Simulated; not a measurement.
# TiSi4Mo: what a guessed cell relaxes into, part 2 of 3

The task: take a trial cell of TiSi4Mo to zero force and stress.

DFT PBE, scalar-relativistic, plane waves, PAW.

## 4. Coarse relaxation, continued

The end of the coarse run is made exact in the group found at a tolerance of 0.06 Å and reduced to its primitive cell.

The input, input.yaml:

```yaml
crystal:
  lattice:
    - [0.0, 4.1513639731, 4.2867507075]
    - [2.3406191805, 0.0, 4.2867507075]
    - [2.3406191805, 4.1513639731, 0.0]
  atoms:
    - { symbol: Ti, position: [0.75, 0.75, 0.75] }
    - { symbol: Si, position: [0.841633722, 0.158366278, 0.841633722] }
    - { symbol: Si, position: [0.158366278, 0.841633722, 0.158366278] }
    - { symbol: Si, position: [0.09849646, 0.40150354, 0.09849646] }
    - { symbol: Si, position: [0.40150354, 0.09849646, 0.40150354] }
    - { symbol: Mo, position: [0.5, 0.5, 0.5] }
basis:
  ecutwfc: 420
kpoints:
  mp_grid: { grid: [6, 6, 6] }
hamiltonian:
  xc: pbe
scf:
  occupations: { method: gaussian, width: 0.1 }
  lower_state_search: "off"
output:
  forces: true
  stress: true
  eigenvalues: true
relax:
  adjacent_minimum: "off"
  f_tol: 0.04
  max_steps: 70
  cell: { stress_tol: 0.4 }
```

The run is started by

```
$ dft run input.yaml --threads 1 --pin off --max-ram 2560MiB --backend cpu --events-out ev --progress --plain --runs-dir out
```

Output:

```text
Warning: RAYON_NUM_THREADS=1 ignored (pool sized by the plan → 1); use --threads N
Engine: dft, x86_64-unknown-linux-gnu
Pseudopotentials: kind: paw
Pseudopotential: Ti, paw, valence charge 12, recommended cutoff 420 eV (normal), Ti.paw
Pseudopotential: Si, paw, valence charge 4, recommended cutoff 420 eV (normal), Si.paw
Pseudopotential: Mo, paw, valence charge 14, recommended cutoff 420 eV (normal), Mo.paw
Functional definition: PBE
  parameter kappa = 0.804
  parameter beta = 0.06672455060314922
  exchange = pbe_x(kappa = kappa, mu = beta*pi^2/3)
  correlation = pbe_c(beta = beta)
Crystal: 6 atoms, lattice volume = 83.307 Å³
Basis set: ecut = 420 eV, 1617 PW (Γ), exchange–correlation on 80×72×64 points (8 copies of the dense FFT grid, shifted against one another)
Bands: 27, of which v1, the nominal top of the filled ones, is band 21 counted from 1 (20 counted from 0)
Symmetry: 4 space group operations
Space group: F222 (ITA 22), of the structure as read, at distance tolerance 4.4e-5 Å
k-points: 46 of 216 (time reversal used)
Non-local potential: Ti, projectors of the file, l = 0: 3, l = 1: 2, l = 2: 3, l = 3: 1
Non-local potential: Si, projectors of the file, l = 0: 2, l = 1: 2, l = 2: 2
Non-local potential: Mo, projectors of the file, l = 0: 3, l = 1: 2, l = 2: 2, l = 3: 1
PAW form: soft (Blöchl's): semilocal exchange-correlation on the pseudo side does not see the compensation charge
PAW one-centre angular grid: Ti, 590 points (default); XC on 64 Gauss nodes
PAW one-centre angular grid: Si, 110 points (default); XC on 64 Gauss nodes
PAW one-centre angular grid: Mo, 590 points (default); XC on 64 Gauss nodes
Initial density: superposition of atomic densities (neutral atoms: chi_scale 0, normalization atom), corrected by the library's trained network
Initial wavefunctions: pseudopotential atomic-orbital guess
Functional: x = pbe(κ = 0.804, μ = 0.2195149727645171), c = pbe(β = 0.06672455060314922)
SCF iter   1: F=—  HF=-10001.976559 eV  |F-HF|=—  |Δ(HF+E_count)|=         —  Δρ=7.49e-3  dr2=4.67e-2  ethr=1.77e-3  ⟨swp⟩=6.1  Hψ=5699  notcnv=0
preconditioner: auto → Kerker (q_TF=auto, 2.434 Å⁻¹)  [metal: Δε(μ)=0.095 eV  Ē_g=6.673 eV  σ=0.100 eV  W_gap=0.47  n_scr=16 (ndim 8)  ℏωp=20.7 eV  f_vac=0.000  D(μ)=1.28/eV (n_scr^D=4)]
SCF iter   2: F=—  HF=-10001.973188 eV  |F-HF|=—  |Δ(HF+E_count)|=   3.37e-3  Δρ=3.79e-3  dr2=9.11e-3  ethr=1.11e-4  ⟨swp⟩=1.0  Hψ=1611  notcnv=0
SCF iter   3: F=—  HF=-10001.972845 eV  |F-HF|=—  |Δ(HF+E_count)|=   3.44e-4  Δρ=6.87e-4  dr2=2.83e-4  ethr=2.17e-5  ⟨swp⟩=2.2  Hψ=1479  notcnv=0
SCF iter   4: F=—  HF=-10001.972854 eV  |F-HF|=—  |Δ(HF+E_count)|=   9.52e-6  Δρ=1.02e-4  dr2=5.62e-6  ethr=6.74e-7  ⟨swp⟩=2.3  Hψ=1695  notcnv=0
SCF iter   5: F=—  HF=-10001.972851 eV  |F-HF|=—  |Δ(HF+E_count)|=   3.27e-6  Δρ=2.09e-5  dr2=2.56e-7  ethr=1.34e-8  ⟨swp⟩=2.5  Hψ=1953  notcnv=0
SCF iter   6: F=-10001.972851 eV  HF=-10001.972851 eV  |F-HF|=2.79e-9  |Δ(HF+E_count)|=   1.64e-9  Δρ=3.14e-6  dr2=8.21e-9  ethr=2.38e-10  ⟨swp⟩=8.3  Hψ=5312  notcnv=0
SCF 1 converged in 6 iterations: F = -10001.972851 eV  dr2 = 8.21e-9
relax step   1: F+E_penalty+E_count = -10001.97285119 eV  Δ(F+E_penalty+E_count) = +0.000e0 eV  max|allowed force component| = 6.728e-2 eV/Å  Δτ_max = 0.0000 Å  P = -0.097 GPa  Ω = 83.307 Å³  (6 SCF iters, dr2 threshold 1.00e-7 eV, accepted)
Crystal: 6 atoms, lattice volume = 83.181 Å³
Initial density: handed on by an earlier stage of this run
Initial wavefunctions: those handed on with the density
iter 1 solved again at ethr=1.23e-6 eV; its pass at ethr=3.10e-3 eV (dr2=5.17e-4 eV) is discarded
SCF iter   1: F=—  HF=-10001.973993 eV  |F-HF|=—  |Δ(HF+E_count)|=         —  Δρ=6.38e-4  dr2=6.08e-4  ethr=1.23e-6  ⟨swp⟩=2.0  Hψ=6336  notcnv=0
preconditioner: auto → Kerker (q_TF=auto, 2.435 Å⁻¹)  [metal: Δε(μ)=0.067 eV  Ē_g=6.694 eV  σ=0.100 eV  W_gap=0.36  n_scr=16 (ndim 8)  ℏωp=20.8 eV  f_vac=0.000  D(μ)=1.35/eV (n_scr^D=12)]
SCF iter   2: F=—  HF=-10001.973879 eV  |F-HF|=—  |Δ(HF+E_count)|=   1.14e-4  Δρ=3.48e-4  dr2=1.85e-4  ethr=1.23e-6  ⟨swp⟩=1.0  Hψ=1244  notcnv=0
SCF iter   3: F=—  HF=-10001.973815 eV  |F-HF|=—  |Δ(HF+E_count)|=   6.45e-5  Δρ=5.57e-5  dr2=4.00e-6  ethr=4.41e-7  ⟨swp⟩=2.3  Hψ=1726  notcnv=0
iter 4 did not close the SCF: its close was put off for the readings that it lacked (scf_convergence_deferred on its scf_iter line)
SCF iter   4: F=-10001.973814 eV  HF=-10001.973814 eV  |F-HF|=9.17e-8  |Δ(HF+E_count)|=   1.25e-6  Δρ=1.45e-5  dr2=1.63e-7  ethr=9.53e-9  ⟨swp⟩=2.0  Hψ=1777  notcnv=0
iter 5 did not close the SCF: its close was put off for the readings that it lacked (scf_convergence_deferred on its scf_iter line)
SCF iter   5: F=-10001.973814 eV  HF=-10001.973814 eV  |F-HF|=4.33e-9  |Δ(HF+E_count)|=   1.70e-8  Δρ=3.37e-6  dr2=8.83e-9  ethr=3.88e-10  ⟨swp⟩=2.5  Hψ=2077  notcnv=0
SCF iter   6: F=-10001.973814 eV  HF=-10001.973814 eV  |F-HF|=4.42e-10  |Δ(HF+E_count)|=   1.44e-9  Δρ=6.63e-7  dr2=5.41e-10  ethr=2.10e-11  ⟨swp⟩=1.2  Hψ=3327  notcnv=0
SCF 2 converged in 6 iterations: F = -10001.973814 eV  dr2 = 5.41e-10
relax step   2: F+E_penalty+E_count = -10001.97381364 eV  Δ(F+E_penalty+E_count) = -9.625e-4 eV  max|allowed force component| = 3.946e-2 eV/Å  Δτ_max = 0.0045 Å  P = +0.076 GPa  Ω = 83.181 Å³  energy of the carried Pulay correction = +2.612e-5 eV  (6 SCF iters, dr2 threshold 6.00e-7 eV, accepted)
Initial wavefunctions: pseudopotential atomic-orbital guess (no wavefunctions were taken with the density)
iter 1 solved again at ethr=1.77e-7 eV; its pass at ethr=3.10e-3 eV (dr2=7.41e-5 eV) is discarded
SCF iter   1: F=—  HF=-10001.973800 eV  |F-HF|=—  |Δ(HF+E_count)|=         —  Δρ=1.85e-5  dr2=8.19e-9  ethr=1.77e-7  ⟨swp⟩=3.0  Hψ=8856  notcnv=0
eigensolver tolerance schedule: the retry pair's looser diagonalisation over-reported the residual by 9048.77 of it (diagonalisation noise at 1.06 of the residual, at the tolerance the schedule requests for it); recorded, not acted on — ethr = c·dr2/N_el stays at c = 1.0e-1
preconditioner: auto → Kerker (q_TF=auto, 2.435 Å⁻¹)  [metal: Δε(μ)=0.068 eV  Ē_g=6.696 eV  σ=0.100 eV  W_gap=0.36  n_scr=16 (ndim 8)  ℏωp=20.8 eV  f_vac=0.000  D(μ)=1.34/eV (n_scr^D=12)]
SCF iter   2: F=—  HF=-10001.973794 eV  |F-HF|=—  |Δ(HF+E_count)|=   6.38e-6  Δρ=9.40e-6  dr2=2.08e-9  ethr=1.95e-11  ⟨swp⟩=2.2  Hψ=2203  notcnv=0
iter 3 did not close the SCF: its close was put off for the readings that it lacked (scf_convergence_deferred on its scf_iter line)
SCF iter   3: F=-10001.973794 eV  HF=-10001.973794 eV  |F-HF|=4.55e-11  |Δ(HF+E_count)|=   1.38e-7  Δρ=3.15e-7  dr2=3.41e-11  ethr=4.94e-12  ⟨swp⟩=2.1  Hψ=2188  notcnv=0
iter 4 did not close the SCF: its close was put off for the readings that it lacked (scf_convergence_deferred on its scf_iter line)
SCF iter   4: F=-10001.973794 eV  HF=-10001.973794 eV  |F-HF|=1.82e-12  |Δ(HF+E_count)|=  6.18e-11  Δρ=8.20e-8  dr2=3.45e-12  ethr=1.00e-12  ⟨swp⟩=1.0  Hψ=1242  notcnv=0
iter 5 did not close the SCF: its close was put off for the readings that it lacked (scf_convergence_deferred on its scf_iter line)
SCF iter   5: F=-10001.973794 eV  HF=-10001.973794 eV  |F-HF|=3.64e-12  |Δ(HF+E_count)|=    0.00e0  Δρ=2.50e-8  dr2=4.43e-13  ethr=1.00e-12  ⟨swp⟩=1.0  Hψ=1242  notcnv=0
iter 6 did not close the SCF: its close was put off for the readings that it lacked (scf_convergence_deferred on its scf_iter line)
SCF iter   6: F=-10001.973794 eV  HF=-10001.973794 eV  |F-HF|=3.64e-12  |Δ(HF+E_count)|=  3.64e-12  Δρ=4.61e-9  dr2=2.39e-14  ethr=1.00e-12  ⟨swp⟩=1.0  Hψ=1242  notcnv=0
SCF iter   7: F=-10001.973794 eV  HF=-10001.973794 eV  |F-HF|=1.82e-12  |Δ(HF+E_count)|=  1.82e-12  Δρ=9.68e-10  dr2=6.55e-16  ethr=1.00e-12  ⟨swp⟩=1.1  Hψ=2738  notcnv=0
SCF 3 converged in 7 iterations: F = -10001.973794 eV  dr2 = 6.55e-16
relax step   3: F+E_penalty+E_count = -10001.97379369 eV  Δ(F+E_penalty+E_count) = +1.995e-5 eV  max|allowed force component| = 3.945e-2 eV/Å  Δτ_max = 0.0000 Å  P = +0.076 GPa  Ω = 83.181 Å³  stress off target by 3.93e-1 GPa  SCF on the basis re-selected at this cell (its energy is not comparable with the rows above)  (7 SCF iters)
basis re-selected at this cell: Δ(F+E_penalty+E_count) = +1.995e-5 eV, ΔP = -0.000 GPa vs the last step (what re-selecting the basis moved, of the pressure what is left beyond the Pulay correction that the steps carried, after the strain that the cell walked since its last selection, with what the two solves' SCF thresholds leave and, on support functions, any second-order correction that the steps lacked; it is no measure of the basis error at this ecutwfc). This SCF's stress stands 3.93e-1 GPa from its target on what of the cell is left free (relax.cell.stress_tol is 4.00e-1 GPa) and its largest allowed force component is 3.95e-2 eV/Å (relax.f_tol is 4.00e-2 eV/Å): within both
SCF converged after 7 iterations
Free energy (F): -10001.973794 eV
Harris-Foulkes:  -10001.973794 eV  (|F-HF|=1.82e-12)
Internal energy: -10001.967083 eV  (E = F + TS)
E sigma→0 (E₀):  -10001.970438 eV
Entropy (-TS):   -0.006711 eV (-1.118 meV/atom)
Fermi energy:    14.295586 eV
--- Per-component energies (eV) ---
  E_band       = -165.321295
  E_kinetic    = 889.608120
  E_local      = -2178.599046  (includes V_loc(G=0)·N_el)
  E_nonlocal   = 251.357724
  E_hartree    = 873.021169
  E_xc         = -509.536982
  E_vxc        = -548.666378  (∫ρ·V_xc dr)
  E_paw        = -6299.957676  (= ΣΔE_a)
  E_vpaw       = -325.064245  (= ΣTr[D̂ρ^β])
  E_aug_tail   = 0.000190  (compensation charges beyond the density's cutoff)
  E_ewald      = -3027.860583
  E_smearing   = -0.006711  (= −TS)
  E_closure    = 0.000000  (closes the sum)
  Σ components = -10001.973794   (vs F -10001.973794, Δ=0.00e0)
--- Forces (eV/Å), atoms counted from 1 ---
  atom   1  Ti    -0.00000000     0.00000000    -0.00000000
  atom   2  Si     0.00000000    -0.03945187     0.00000000
  atom   3  Si    -0.00000000     0.03945187    -0.00000000
  atom   4  Si     0.00000000    -0.02789483     0.00000000
  atom   5  Si    -0.00000000     0.02789483    -0.00000000
  atom   6  Mo     0.00000000    -0.00000000     0.00000000
  max |Σ_I F_I| component: 1.39e-16 eV/Å
--- Stress (GPa, compression-positive) ---
       -0.286416      -0.000000       0.000000
       -0.000000       0.393104       0.000000
        0.000000       0.000000       0.121042
  P = ⅓ Tr σ = 0.0759 GPa (0.759 kbar)
--- Band table (eV; the first three rows and the last of 46) ---
  k-point 0: bands = ["-46.5674", "-42.2257", "-20.7587", "-20.7090", "-20.6911", "-18.6075", "-18.5925", "-18.4820", "1.0774", "6.7742", "7.8593", "8.1255", "8.1434", "9.7683", "9.9001", "10.9744", "11.3644", "11.4466", "11.7419", "12.4583", "12.5310", "15.4807", "17.0165", "17.0480", "17.1993", "17.2631", "17.5835"]
  k-point 1: bands = ["-46.5674", "-42.2257", "-20.7590", "-20.7094", "-20.6928", "-18.6080", "-18.5932", "-18.4832", "1.3827", "6.4791", "6.7749", "8.0015", "8.6636", "9.8976", "10.4616", "10.7047", "11.4832", "11.5744", "11.9527", "12.4073", "12.4767", "15.1942", "16.5066", "16.6916", "16.8552", "17.0438", "17.3753"]
  k-point 2: bands = ["-46.5673", "-42.2256", "-20.7598", "-20.7103", "-20.6961", "-18.6090", "-18.5943", "-18.4857", "2.2314", "5.3183", "6.0640", "8.0356", "8.6854", "9.3021", "10.3755", "11.0617", "11.4629", "12.1324", "12.6364", "12.8337", "13.3267", "14.6760", "15.8281", "16.1032", "16.3857", "16.5415", "17.6851"]
  k-point 45: bands = ["-46.5673", "-42.2256", "-20.7615", "-20.7075", "-20.6933", "-18.6084", "-18.6001", "-18.4817", "2.9412", "3.0683", "8.5508", "8.5633", "8.7459", "8.8051", "10.2451", "10.5559", "11.4654", "12.2342", "12.4710", "12.6915", "13.7637", "14.0975", "16.9320", "16.9620", "17.1349", "17.2300", "17.2741"]
--- Relaxed structure (2 steps of the walk, 2 accepted, 1 SCFs on fresh bases) ---
  F+E_penalty+E_count = -10001.97379369 eV   max|allowed force component| = 3.945e-2 eV/Å   (the final SCF, on the basis selected at the relaxed cell)
  cell:  # Å, volume = 83.1808 Å³
    - [-2.9290358133679422e-33, 4.141660389360382, 4.2789080759896505]
    - [2.346851757765851, -9.915776119911451e-19, 4.2789080759896505]
    - [2.346851757765851, 4.141660389360382, -9.602610125544744e-19]
  atoms:
    - { symbol: Ti, position: [0.7499999999999999, 0.7499999999999999, 0.7499999999999999] }
    - { symbol: Si, position: [0.8412491430894904, 0.15875085691050955, 0.8412491430894904] }
    - { symbol: Si, position: [0.1587508569105096, 0.8412491430894904, 0.1587508569105095] }
    - { symbol: Si, position: [0.09794862647630173, 0.40205137352369824, 0.09794862647630165] }
    - { symbol: Si, position: [0.40205137352369824, 0.09794862647630173, 0.40205137352369824] }
    - { symbol: Mo, position: [0.5, 0.49999999999999994, 0.5] }
```

Run time: 74 s. Hardware: 1 thread of Intel Xeon at 2.50GHz (Skylake/Cascade Lake), shared host; peak memory 0.43 GiB.

Relaxation path:

| step | energy from step 1 (eV/cell) | largest force component (eV/Å) | pressure (GPa) | volume (Å³) |
| --- | --- | --- | --- | --- |
| 1 | 0.0000 | 0.0673 | -0.10 | 83.31 |
| 2 | -0.0010 | 0.0395 | 0.08 | 83.18 |
| 3 | -0.0009 | 0.0395 | 0.08 | 83.18 |

Step 1 is the start. Step 3 repeats the geometry before it on a plane-wave basis chosen anew for that cell, so its energy need not be comparable with the rows above.

Lengths and angles in the start's conventional setting:

|  | before | after | change |
| --- | --- | --- | --- |
| a (Å) | 4.681 | 4.694 | +0.3 % |
| b (Å) | 8.303 | 8.283 | -0.2 % |
| c (Å) | 8.574 | 8.558 | -0.2 % |
| volume (Å³/atom) | 13.88 | 13.86 | -0.2 % |
| shortest distance (Å) | 2.492 | 2.492 | 0.0 % |
| space group (0.01 Å) | F222 | F222 | same |

The run keeps the 4 symmetry operations of the start, so it could not have lowered the symmetry.

## 5. Spin check on a coarse mesh

The input, input.yaml:

```yaml
crystal:
  lattice:
    - [0.0, 4.1416603894, 4.278908076]
    - [2.3468517578, 0.0, 4.278908076]
    - [2.3468517578, 4.1416603894, 0.0]
  atoms:
    - { symbol: Ti, position: [0.75, 0.75, 0.75], spin: 1.0 }
    - { symbol: Si, position: [0.8412491431, 0.1587508569, 0.8412491431] }
    - { symbol: Si, position: [0.1587508569, 0.8412491431, 0.1587508569] }
    - { symbol: Si, position: [0.0979486265, 0.4020513735, 0.0979486265] }
    - { symbol: Si, position: [0.4020513735, 0.0979486265, 0.4020513735] }
    - { symbol: Mo, position: [0.5, 0.5, 0.5], spin: 1.0 }
basis:
  ecutwfc: 420
kpoints:
  mp_grid: { grid: [6, 6, 6] }
hamiltonian:
  xc: pbe
scf:
  occupations: { method: gaussian, width: 0.1 }
  lower_state_search: "off"
output:
  forces: true
  stress: true
  eigenvalues: true
  populations: true
magnetization:
  spin_polarized: true
```

The run is started by

```
$ dft run input.yaml --threads 1 --pin off --max-ram 2560MiB --backend cpu --events-out ev --progress --plain --runs-dir out
```

Output, shortened:

```text
[...]
SCF converged after 16 iterations
Magnetization: -0.0000 μB (21.0000 up, 21.0000 down)
Absolute magnetization: 0.0000 μB (∫|ρ↑−ρ↓|, with the PAW one-centre terms)
Spin contamination: 0.0000 ħ² per cell (⟨S²⟩ above its minimum at these occupations)
[...]
        0.000000       0.393106       0.000000
        0.000000       0.000000       0.121045
  P = ⅓ Tr σ = 0.0759 GPa (0.759 kbar)
--- Band table (eV; the first three rows and the last of 92) ---
[...]
--- Löwdin populations: 6 sites ---
  site symbol       q [e]    m [muB]
     0     Ti     11.6072    -0.0000
     1     Si      3.9824     0.0000
     2     Si      3.9824     0.0000
     3     Si      3.9709     0.0000
     4     Si      3.9709     0.0000
     5     Mo     14.0525    -0.0000
  spilling = 0.010327 (of n_electrons = 42.000000)
```

Wall time 89 s (1 thread of Intel Xeon at 2.50GHz (Skylake/Cascade Lake), shared host); peak memory 0.48 GiB.

Per atom:

| atom | Löwdin electrons |
| --- | --- |
| Ti1 | 11.61 |
| Si2 | 3.98 |
| Si3 | 3.98 |
| Si4 | 3.97 |
| Si5 | 3.97 |
| Mo6 | 14.05 |

The Löwdin counts miss 0.43 of the 42 electrons, which the atomic orbitals do not span, so they are no charges.

The same cell is solved with trial moments on Mo and Ti. The largest site moment that stays is 0.00 μB and the cell's total 0.00 μB. The workflow keeps spin only above 0.25 μB on a site, so the next run goes without spin.

(Continued in part 3 of 3.)
